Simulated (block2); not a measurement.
**As2 (SMILES [As]#[As]) at DMRG/STO-3G**

What is the energy change on altering one bond length of As2 at DMRG/STO-3G? 

The calculation is run with block2 0.5.4.

2 further runs of the same task are left out: 1 that didn't finish, 1 set aside as unsound or not needed.

## (1) The system as given

The species is As2 (2 atoms), meant as a singlet with charge 0. SMILES: `[As]#[As]`. Geometry: relaxed at PBE0-D4/def2-TZVP.

Bond lengths: As1–As2 2.089 Å.

## (2) A single-point energy at DMRG/STO-3G

Contents of integrals.py:

```python
from pyscf import ao2mo, cc, dft, gto, mcscf, mp, scf
from pyscf.tools import fcidump

geom = """
As     0.000000     0.000000     0.002480
As     0.000000     0.000000     2.091490
"""
mol = gto.M(
    atom=geom,
    basis="sto-3g",
    charge=0,
    verbose=3,
    max_memory=2000,
)
print("basis functions = %d" % (mol.nao))
mf = scf.RHF(mol)
mf.conv_tol = 1e-10
mf.max_cycle = 200
mf.kernel()
if not mf.converged:
    mf = mf.newton().run(mf.mo_coeff, mf.mo_occ)
print("E(HF) = %.10f" % (mf.e_tot))
ref = mf
pt = mp.MP2(ref, frozen=18).run()
mycc = cc.CCSD(ref, frozen=18)
mycc.max_cycle = 150
mycc.kernel()
print(f"MP2 total energy = {pt.e_tot:.10f}")
if mycc.converged:
    print("CCSD total energy = %.10f" % (mycc.e_tot))
    print(f"CCSD(T) total energy = {mycc.e_tot + mycc.ccsd_t():.10f}")
    print(f"T1 diagnostic = {mycc.get_t1_diagnostic():.4f}")
ks = dft.RKS(mol, xc="b3lyp").set(conv_tol=1e-9, verbose=3).run()
if ks.converged:
    print(f"E(B3LYP) = {ks.e_tot:.8f}")
ks = dft.RKS(mol, xc="pbe0").set(conv_tol=1e-9, verbose=3).run()
if ks.converged:
    print(f"E(PBE0) = {ks.e_tot:.8f}")
ks = dft.RKS(mol, xc="hse06").set(conv_tol=1e-9, verbose=3).run()
if ks.converged:
    print("E(HSE06) = %.8f" % (ks.e_tot))
ks = dft.RKS(mol, xc="lda,vwn5").set(conv_tol=1e-9, verbose=3).run()
if ks.converged:
    print("E(SVWN5) = %.8f" % (ks.e_tot))
occ_no, mo = mcscf.addons.make_natural_orbitals(mp.MP2(mf, frozen=18).run())
mf.mo_coeff = mo
cas = mcscf.CASCI(mf, 18, 30)
h1, ecore = cas.get_h1eff()
fcidump.from_integrals("FCIDUMP", h1, cas.get_h2eff(), 18, 30, nuc=ecore, ms=0)
ci = mcscf.CASCI(mf, 18, (15, 15))
ci.fix_spin_(ss=0)
ci.fcisolver.conv_tol = 1e-10
ci.fcisolver.max_cycle = 200
ci.kernel()
print(f"FCI energy = {ci.e_tot:.10f}")
```

Contents of block.conf:

```
sym c1
orbitals FCIDUMP
nelec 30
spin 0
irrep 1
occ 2 2 2 2 2 2 2 2 2 2 2 2 2 2 2 0 0 0
cbias 0.2
schedule
0 100 1E-07 1E-04
2 200 1E-07 1E-04
4 400 1E-07 1E-05
7 400 1E-08 0.0
end
maxiter 13
sweep_tol 1E-06
noreorder
mem 1g
num_thrds 1
prefix ./tmp
outputlevel 2
onepdm
```

Started as:

```
$ python integrals.py && block2main block.conf
```

What it wrote:

```text
$ python integrals.py
basis functions = 36
converged SCF energy = -4418.55157538315
E(HF) = -4418.5515753832
E(RMP2) = -4418.67587197706  E_corr = -0.124296593908831
E(SCS-RMP2) = -4418.67336905229  E_corr = -0.121793669139785
E(CCSD) = -4418.672953282692  E_corr = -0.1213778995409713
MP2 total energy = -4418.6758719771
CCSD total energy = -4418.6729532827
CCSD(T) correction = -0.00152460851033392
CCSD(T) total energy = -4418.6744778912
T1 diagnostic = 0.0030
converged SCF energy = -4421.14968637458
E(B3LYP) = -4421.14968637
converged SCF energy = -4420.75461060957
E(PBE0) = -4420.75461061
converged SCF energy = -4420.74985617621
E(HSE06) = -4420.74985618
converged SCF energy = -4414.20131703382
E(SVWN5) = -4414.20131703
E(RMP2) = -4418.67587197706  E_corr = -0.124296593908831
E(SCS-RMP2) = -4418.67336905229  E_corr = -0.121793669139785
CASCI E = -4418.67720857536  E(CI) = -274.493157100528  S^2 = 0.0000000
FCI energy = -4418.6772085754

$ block2main block.conf

********************************** INPUT START **********************************
sym                                                             c1
orbitals                                                   FCIDUMP
nelec                                                           30
spin                                                             0
irrep                                                            1
occ                            2 2 2 2 2 2 2 2 2 2 2 2 2 2 2 0 0 0
cbias                                                          0.2
maxiter                                                         13
sweep_tol                                                    1E-06
noreorder
mem                                                             1g
num_thrds                                                        1
prefix                                                       ./tmp
outputlevel                                                      2
onepdm
schedule                  Sweep   0-   1 : Mmps =   100 Noise =    0.0001 DavTol =     1e-07
                          Sweep   2-   3 : Mmps =   200 Noise =    0.0001 DavTol =     1e-07
                          Sweep   4-   6 : Mmps =   400 Noise =     1e-05 DavTol =     1e-07
                          Sweep   7-  12 : Mmps =   400 Noise =         0 DavTol =     1e-08
********************************** INPUT END   **********************************

SPIN ADAPTED - REAL DOMAIN - DOUBLE PREC
qc mpo type =  QCTypes.Conventional
 UseMainStack = 0 MinDiskUsage = 1 MinMemUsage = 0 IBuf = 0 OBuf = 0
 FPCompression: prec = 1.00e-16 chunk = 1024
 IMain = 0 B / 66.8 MB DMain = 0 B / 343 MB ISeco = 0 B / 28.6 MB DSeco = 0 B / 515 MB
 OpenMP = 1 TBB = 0 BLIS = 0 MKL = NONE  SeqType = Tasked AlignType = None MKLIntLen = 4
 THREADING = 2 layers : Global | Operator BatchedGEMM
 NUMBER : Global = 1 Operator = 1 Quanta = 0 MKL = 1
 COMPLEX = 1 SINGLE-PREC = 1 KSYMM = 0
read integral finished 0.029661945067346096
integral sym error =            0
MinMPOMemUsage =  False
MPS =  CCRRRRRRRRRRRRRRRR 0 2 < N=30 S=0 PG=0 >
GS INIT MPS BOND DIMS =       1     3    10    35    95   105   106   107   105   105   101    99    94   102    88    35    10     3     1
pre-mpo memory usage =  156 MB
build mpo start ...
build mpo finished ... Tread = 0.000 Twrite = 0.000 T = 0.042
simpl mpo start ...
simpl mpo finished ... Tread = 0.000 Twrite = 0.000 T = 0.144
GS MPO BOND DIMS =      22    30    41    56    75    98   125   156   191   156   125    98    75    56    41    30    23     1
build 1pdm mpo 0.26519920607097447
build identity mpo 0.2674675560556352
memory usage =  198 MB
para mpo finished 0.26847409713082016
Environment initialization | Nsites =    18 | Center =     0
 INIT-R <-- Site =   15 ..  Bmem =   376 B Rmem =   376 B T = 0.00
 INIT-R <-- Site =   14 ..  Bmem = 4.23 KB Rmem = 4.23 KB T = 0.00
 INIT-R <-- Site =   13 ..  Bmem = 56.7 KB Rmem = 56.7 KB T = 0.00
 INIT-R <-- Site =   12 ..  Bmem =  732 KB Rmem =  596 KB T = 0.01
 INIT-R <-- Site =   11 ..  Bmem = 6.45 MB Rmem = 0.99 MB T = 0.03
 INIT-R <-- Site =   10 ..  Bmem = 10.4 MB Rmem = 1.31 MB T = 0.04
 INIT-R <-- Site =    9 ..  Bmem = 13.8 MB Rmem = 1.72 MB T = 0.05
 INIT-R <-- Site =    8 ..  Bmem = 19.1 MB Rmem = 5.35 MB T = 0.15
 INIT-R <-- Site =    7 ..  Bmem = 24.5 MB Rmem = 3.16 MB T = 0.07
 INIT-R <-- Site =    6 ..  Bmem = 21.9 MB Rmem = 2.18 MB T = 0.06
 INIT-R <-- Site =    5 ..  Bmem = 16.1 MB Rmem = 1.50 MB T = 0.05
 INIT-R <-- Site =    4 ..  Bmem = 11.8 MB Rmem = 1.01 MB T = 0.03
 INIT-R <-- Site =    3 ..  Bmem = 8.16 MB Rmem =  952 KB T = 0.03
 INIT-R <-- Site =    2 ..  Bmem = 7.41 MB Rmem =  516 KB T = 0.02
 INIT-R <-- Site =    1 ..  Bmem = 4.01 MB Rmem = 56.7 KB T = 0.01
 INIT-R <-- Site =    0 ..  Bmem =  379 KB Rmem = 4.23 KB T = 0.00
Time init sweep =        0.548 | MaxBmem = 24.5 MB | MaxRmem = 3.16 MB
 | Tread = 0.000 | Twrite = 0.031 | Tfpread = 0.000 | Tfpwrite = 0.028 | data = 19.5 MB | cpsd = 14.8 MB | Tasync = 0.000

env init finished 0.8192256491165608

[... 1 line left out ...]
 --> Site =    0-   1 .. Mmps =    3 Ndav =  13 E =  -4409.5151819518 Error = 0.00e+00 FLOPS = 7.45e+07 Tdav = 0.00 T = 0.00
[... 4 lines left out ...]
 --> Site =    5-   6 .. Mmps =  100 Ndav = 184 E =  -4414.1715695705 Error = 2.69e-07 FLOPS = 2.84e+09 Tdav = 6.36 T = 6.43
[... 4 lines left out ...]
 --> Site =   10-  11 .. Mmps =  100 Ndav =  30 E =  -4417.5997453061 Error = 4.37e-08 FLOPS = 3.45e+09 Tdav = 1.89 T = 2.01
[... 4 lines left out ...]
 --> Site =   15-  16 .. Mmps =   61 Ndav =   1 E =  -4418.6770490887 Error = 1.75e-14 FLOPS = 1.16e+09 Tdav = 0.00 T = 0.02
[... 13 lines left out ...]
 <-- Site =   13-  14 .. Mmps =  100 Ndav =   1 E =  -4418.6770490887 Error = 5.97e-08 FLOPS = 2.70e+09 Tdav = 0.01 T = 0.04
[... 4 lines left out ...]
 <-- Site =    8-   9 .. Mmps =  100 Ndav =   2 E =  -4418.6771505660 Error = 2.39e-09 FLOPS = 2.95e+09 Tdav = 0.03 T = 0.18
[... 4 lines left out ...]
 <-- Site =    3-   4 .. Mmps =   82 Ndav =   1 E =  -4418.6772054063 Error = 5.18e-14 FLOPS = 1.71e+09 Tdav = 0.00 T = 0.03
[... 13 lines left out ...]
 --> Site =    1-   2 .. Mmps =    9 Ndav =   1 E =  -4418.6772054063 Error = 0.00e+00 FLOPS = 8.50e+08 Tdav = 0.00 T = 0.01
[... 4 lines left out ...]
 --> Site =    6-   7 .. Mmps =   90 Ndav =   3 E =  -4418.6772060530 Error = 8.24e-15 FLOPS = 2.78e+09 Tdav = 0.03 T = 0.07
[... 4 lines left out ...]
 --> Site =   11-  12 .. Mmps =  200 Ndav =   2 E =  -4418.6772069162 Error = 3.95e-10 FLOPS = 3.45e+09 Tdav = 0.14 T = 0.41
[... 4 lines left out ...]
 --> Site =   16-  17 .. Mmps =   12 Ndav =   1 E =  -4418.6772080664 Error = 2.03e-16 FLOPS = 4.96e+08 Tdav = 0.00 T = 0.01
[... 13 lines left out ...]
 <-- Site =   12-  13 .. Mmps =  200 Ndav =   1 E =  -4418.6772080664 Error = 1.38e-08 FLOPS = 3.54e+09 Tdav = 0.08 T = 0.19
[... 4 lines left out ...]
 <-- Site =    7-   8 .. Mmps =  200 Ndav =   1 E =  -4418.6772084191 Error = 1.17e-10 FLOPS = 3.27e+09 Tdav = 0.06 T = 0.34
[... 4 lines left out ...]
 <-- Site =    2-   3 .. Mmps =  101 Ndav =   1 E =  -4418.6772084191 Error = 3.15e-14 FLOPS = 1.64e+09 Tdav = 0.00 T = 0.05
[... 13 lines left out ...]
 --> Site =    2-   3 .. Mmps =   27 Ndav =   1 E =  -4418.6772084191 Error = 8.12e-18 FLOPS = 1.64e+09 Tdav = 0.00 T = 0.02
[... 4 lines left out ...]
 --> Site =    7-   8 .. Mmps =  186 Ndav =   1 E =  -4418.6772084191 Error = 1.34e-13 FLOPS = 3.35e+09 Tdav = 0.08 T = 0.28
[... 4 lines left out ...]
 --> Site =   12-  13 .. Mmps =  400 Ndav =   2 E =  -4418.6772085482 Error = 6.84e-12 FLOPS = 3.52e+09 Tdav = 0.48 T = 1.38
[... 13 lines left out ...]
 <-- Site =   16-  17 .. Mmps =    3 Ndav =   1 E =  -4418.6772085482 Error = 0.00e+00 FLOPS = 4.94e+08 Tdav = 0.00 T = 0.00
[... 4 lines left out ...]
 <-- Site =   11-  12 .. Mmps =  400 Ndav =   1 E =  -4418.6772085482 Error = 1.22e-10 FLOPS = 3.82e+09 Tdav = 0.47 T = 0.93
[... 4 lines left out ...]
 <-- Site =    6-   7 .. Mmps =  400 Ndav =   1 E =  -4418.6772085480 Error = 5.44e-13 FLOPS = 3.42e+09 Tdav = 0.22 T = 1.39
[... 4 lines left out ...]
 <-- Site =    1-   2 .. Mmps =   47 Ndav =   1 E =  -4418.6772085480 Error = 9.66e-15 FLOPS = 1.09e+09 Tdav = 0.00 T = 0.02
[... 13 lines left out ...]
 --> Site =    3-   4 .. Mmps =   46 Ndav =   1 E =  -4418.6772085480 Error = 2.36e-14 FLOPS = 2.35e+09 Tdav = 0.02 T = 0.08
[... 4 lines left out ...]
 --> Site =    8-   9 .. Mmps =  276 Ndav =   1 E =  -4418.6772085480 Error = 2.34e-13 FLOPS = 3.88e+09 Tdav = 0.58 T = 1.25
[... 4 lines left out ...]
 --> Site =   13-  14 .. Mmps =  400 Ndav =   1 E =  -4418.6772085480 Error = 3.49e-12 FLOPS = 2.79e+09 Tdav = 0.10 T = 0.81
[... 13 lines left out ...]
 <-- Site =   15-  16 .. Mmps =   10 Ndav =   1 E =  -4418.6772085480 Error = 0.00e+00 FLOPS = 1.22e+09 Tdav = 0.00 T = 0.02
[... 4 lines left out ...]
 <-- Site =   10-  11 .. Mmps =  326 Ndav =   2 E =  -4418.6772085586 Error = 3.24e-14 FLOPS = 4.01e+09 Tdav = 1.68 T = 2.14
[... 4 lines left out ...]
 <-- Site =    5-   6 .. Mmps =  119 Ndav =   1 E =  -4418.6772085728 Error = 2.11e-14 FLOPS = 3.50e+09 Tdav = 0.09 T = 0.28
 <-- Site =    4-   5 .. Mmps =   84 Ndav =   1 E =  -4418.6772085728 Error = 6.69e-15 FLOPS = 3.03e+09 Tdav = 0.02 T = 0.09
 <-- Site =    3-   4 .. Mmps =   46 Ndav =   1 E =  -4418.6772085728 Error = 1.11e-20 FLOPS = 2.36e+09 Tdav = 0.00 T = 0.03
 <-- Site =    2-   3 .. Mmps =   25 Ndav =   1 E =  -4418.6772085728 Error = 1.71e-14 FLOPS = 1.15e+09 Tdav = 0.00 T = 0.01
 <-- Site =    1-   2 .. Mmps =   10 Ndav =   1 E =  -4418.6772085728 Error = 9.65e-22 FLOPS = 3.49e+08 Tdav = 0.00 T = 0.01
 <-- Site =    0-   1 .. Mmps =    3 Ndav =   1 E =  -4418.6772085728 Error = 1.65e-21 FLOPS = 4.79e+07 Tdav = 0.00 T = 0.00
[... 8 lines left out ...]
Final canonical form =  CRRRRRRRRRRRRRRRRR 0
DMRG Energy = -4418.677208572805284
npdm string = ['(C+D)0']

Build NPDM MPO | Nsites =    18 | Nmaxops =  2 | SymbolFree = T | Cutoff = 0.00e+00
 Site =     0 /    18 .. L =        4 R =        1 M =            0 Tmid = 0.000 T = 0.000
 Site =     1 /    18 .. L =        4 R =       35 M =           35 Tmid = 0.000 T = 0.000
 Site =     2 /    18 .. L =        4 R =       33 M =           33 Tmid = 0.000 T = 0.000
 Site =     3 /    18 .. L =        4 R =       31 M =           31 Tmid = 0.000 T = 0.000
 Site =     4 /    18 .. L =        4 R =       29 M =           29 Tmid = 0.000 T = 0.000
 Site =     5 /    18 .. L =        4 R =       27 M =           27 Tmid = 0.000 T = 0.000
 Site =     6 /    18 .. L =        4 R =       25 M =           25 Tmid = 0.000 T = 0.000
 Site =     7 /    18 .. L =        4 R =       23 M =           23 Tmid = 0.000 T = 0.000
 Site =     8 /    18 .. L =        4 R =       21 M =           21 Tmid = 0.000 T = 0.000
 Site =     9 /    18 .. L =        4 R =       19 M =           19 Tmid = 0.000 T = 0.000
 Site =    10 /    18 .. L =        4 R =       17 M =           17 Tmid = 0.000 T = 0.000
 Site =    11 /    18 .. L =        4 R =       15 M =           15 Tmid = 0.000 T = 0.000
 Site =    12 /    18 .. L =        4 R =       13 M =           13 Tmid = 0.000 T = 0.000
 Site =    13 /    18 .. L =        4 R =       11 M =           11 Tmid = 0.000 T = 0.000
 Site =    14 /    18 .. L =        4 R =        9 M =            9 Tmid = 0.000 T = 0.000
 Site =    15 /    18 .. L =        4 R =        7 M =            7 Tmid = 0.000 T = 0.000
 Site =    16 /    18 .. L =        4 R =        5 M =            5 Tmid = 0.000 T = 0.000
 Site =    17 /    18 .. L =        1 R =        4 M =            4 Tmid = 0.000 T = 0.000
Ttotal =      0.001

Environment initialization | Nsites =    18 | Center =     0
 INIT-R <-- Site =   15 ..  Bmem =    80 B Rmem =    80 B T = 0.00
 INIT-R <-- Site =   14 ..  Bmem =    80 B Rmem =   800 B T = 0.00
 INIT-R <-- Site =   13 ..  Bmem =   800 B Rmem = 11.2 KB T = 0.00
 INIT-R <-- Site =   12 ..  Bmem = 11.2 KB Rmem =  116 KB T = 0.00
 INIT-R <-- Site =   11 ..  Bmem =  116 KB Rmem =  578 KB T = 0.00
 INIT-R <-- Site =   10 ..  Bmem =  578 KB Rmem = 1.51 MB T = 0.02
 INIT-R <-- Site =    9 ..  Bmem = 1.51 MB Rmem = 2.51 MB T = 0.04
 INIT-R <-- Site =    8 ..  Bmem = 2.51 MB Rmem = 2.30 MB T = 0.06
 INIT-R <-- Site =    7 ..  Bmem = 2.30 MB Rmem = 2.09 MB T = 0.05
 INIT-R <-- Site =    6 ..  Bmem = 2.09 MB Rmem = 1.49 MB T = 0.04
 INIT-R <-- Site =    5 ..  Bmem = 1.49 MB Rmem = 1.32 MB T = 0.03
 INIT-R <-- Site =    4 ..  Bmem = 1.32 MB Rmem =  567 KB T = 0.02
 INIT-R <-- Site =    3 ..  Bmem =  567 KB Rmem =  303 KB T = 0.01
 INIT-R <-- Site =    2 ..  Bmem =  303 KB Rmem = 99.0 KB T = 0.00
 INIT-R <-- Site =    1 ..  Bmem = 99.0 KB Rmem = 31.7 KB T = 0.00
 INIT-R <-- Site =    0 ..  Bmem = 31.7 KB Rmem = 5.16 KB T = 0.00
Time init sweep =        0.255 | MaxBmem = 2.51 MB | MaxRmem = 2.30 MB
 | Tread = 0.000 | Twrite = 0.019 | Tfpread = 0.000 | Tfpwrite = 0.017 | data = 12.9 MB | cpsd = 9.90 MB | Tasync = 0.000

Expectation | Direction =  forward | BRA bond dimension =  400 | KET bond dimension =  400
 --> Site =    0-   1 .. Nterms =           35 Error =  0.000000000000/ 0.000000000000 FLOPS = 1.37e+07 Tmult = 0.00 T = 0.00
 --> Site =    1-   2 .. Nterms =           33 Error =  0.000000000000/ 0.000000000000 FLOPS = 1.92e+08 Tmult = 0.00 T = 0.00
 --> Site =    2-   3 .. Nterms =           31 Error =  0.000000000000/ 0.000000000000 FLOPS = 4.78e+08 Tmult = 0.00 T = 0.00
 --> Site =    3-   4 .. Nterms =           29 Error =  0.000000000000/ 0.000000000000 FLOPS = 1.31e+09 Tmult = 0.00 T = 0.00
 --> Site =    4-   5 .. Nterms =           27 Error =  0.000000000000/ 0.000000000000 FLOPS = 2.08e+09 Tmult = 0.00 T = 0.01
 --> Site =    5-   6 .. Nterms =           25 Error =  0.000000000000/ 0.000000000000 FLOPS = 2.85e+09 Tmult = 0.00 T = 0.01
 --> Site =    6-   7 .. Nterms =           23 Error =  0.000000000000/ 0.000000000000 FLOPS = 3.45e+09 Tmult = 0.00 T = 0.02
 --> Site =    7-   8 .. Nterms =           21 Error =  0.000000000000/ 0.000000000000 FLOPS = 3.79e+09 Tmult = 0.01 T = 0.03
 --> Site =    8-   9 .. Nterms =           19 Error =  0.000000000000/ 0.000000000000 FLOPS = 3.88e+09 Tmult = 0.01 T = 0.05
 --> Site =    9-  10 .. Nterms =           17 Error =  0.000000000000/ 0.000000000000 FLOPS = 4.05e+09 Tmult = 0.02 T = 0.07
 --> Site =   10-  11 .. Nterms =           15 Error =  0.000000000000/ 0.000000000000 FLOPS = 4.07e+09 Tmult = 0.01 T = 0.07
 --> Site =   11-  12 .. Nterms =           13 Error =  0.000000000000/ 0.000000000000 FLOPS = 3.93e+09 Tmult = 0.01 T = 0.07
 --> Site =   12-  13 .. Nterms =           11 Error =  0.000000000000/ 0.000000000000 FLOPS = 3.53e+09 Tmult = 0.01 T = 0.06
 --> Site =   13-  14 .. Nterms =            9 Error =  0.000000000000/ 0.000000000000 FLOPS = 2.59e+09 Tmult = 0.00 T = 0.04
 --> Site =   14-  15 .. Nterms =            7 Error =  0.000000000000/ 0.000000000000 FLOPS = 1.39e+09 Tmult = 0.00 T = 0.02
 --> Site =   15-  16 .. Nterms =            5 Error =  0.000000000000/ 0.000000000000 FLOPS = 5.37e+08 Tmult = 0.00 T = 0.01
 --> Site =   16-  17 .. Nterms =            4 Error =  0.000000000000/ 0.000000000000 FLOPS = 1.84e+08 Tmult = 0.00 T = 0.00
Time elapsed =      0.473
Time sweep =        0.473 | 291 MFLOP/SWP
 | Dmem = 3.03 MB (17%) | Imem = 9.21 KB (92%) | Hmem = 31.2 MB | Wmem = 535 KB | MaxBmem = 706 KB | MaxRmem = 652 KB
 | Tread = 0.021 | Twrite = 0.008 | Tfpread = 0.019 | Tfpwrite = 0.005 | data = 3.92 MB | cpsd = 2.51 MB | Tasync = 0.000
 | Trot = 0.068 | Tctr = 0.000 | Tint = 0.000 | Tmid = 0.000 | Tdctr = 0.000 | Tdiag = 0.002 | Tinfo = 0.005
 | Teff = 0.064 | Texpt = 0.083 | Tblk = 0.381 | Tmve = 0.092

NPDM Sorting | Nsites =    18 | Nmaxops =  2 | DotSite = 2 | SymbolFree = T | Compressed = T | LowMem = F | Mem = 2.53 KB
 Site =     0 ..  T = 0.000
 Site =     1 ..  T = 0.000
 Site =     2 ..  T = 0.000
 Site =     3 ..  T = 0.000
 Site =     4 ..  T = 0.000
 Site =     5 ..  T = 0.000
 Site =     6 ..  T = 0.000
 Site =     7 ..  T = 0.000
 Site =     8 ..  T = 0.000
 Site =     9 ..  T = 0.000
 Site =    10 ..  T = 0.000
 Site =    11 ..  T = 0.000
 Site =    12 ..  T = 0.000
 Site =    13 ..  T = 0.000
 Site =    14 ..  T = 0.000
 Site =    15 ..  T = 0.000
 Site =    16 ..  T = 0.000
Ttotal =      0.001

DMRG OCC =   2.000 2.000 2.000 2.000 2.000 2.000 2.000 2.000 2.000 2.000 1.994 1.985 1.969 1.858 1.858 0.151 0.151 0.034
```

It took 2.5 min on 1 thread of Arm Neoverse V1, shared host; peak memory 0.51 GiB.

(Part 1 of 2 ends here.)
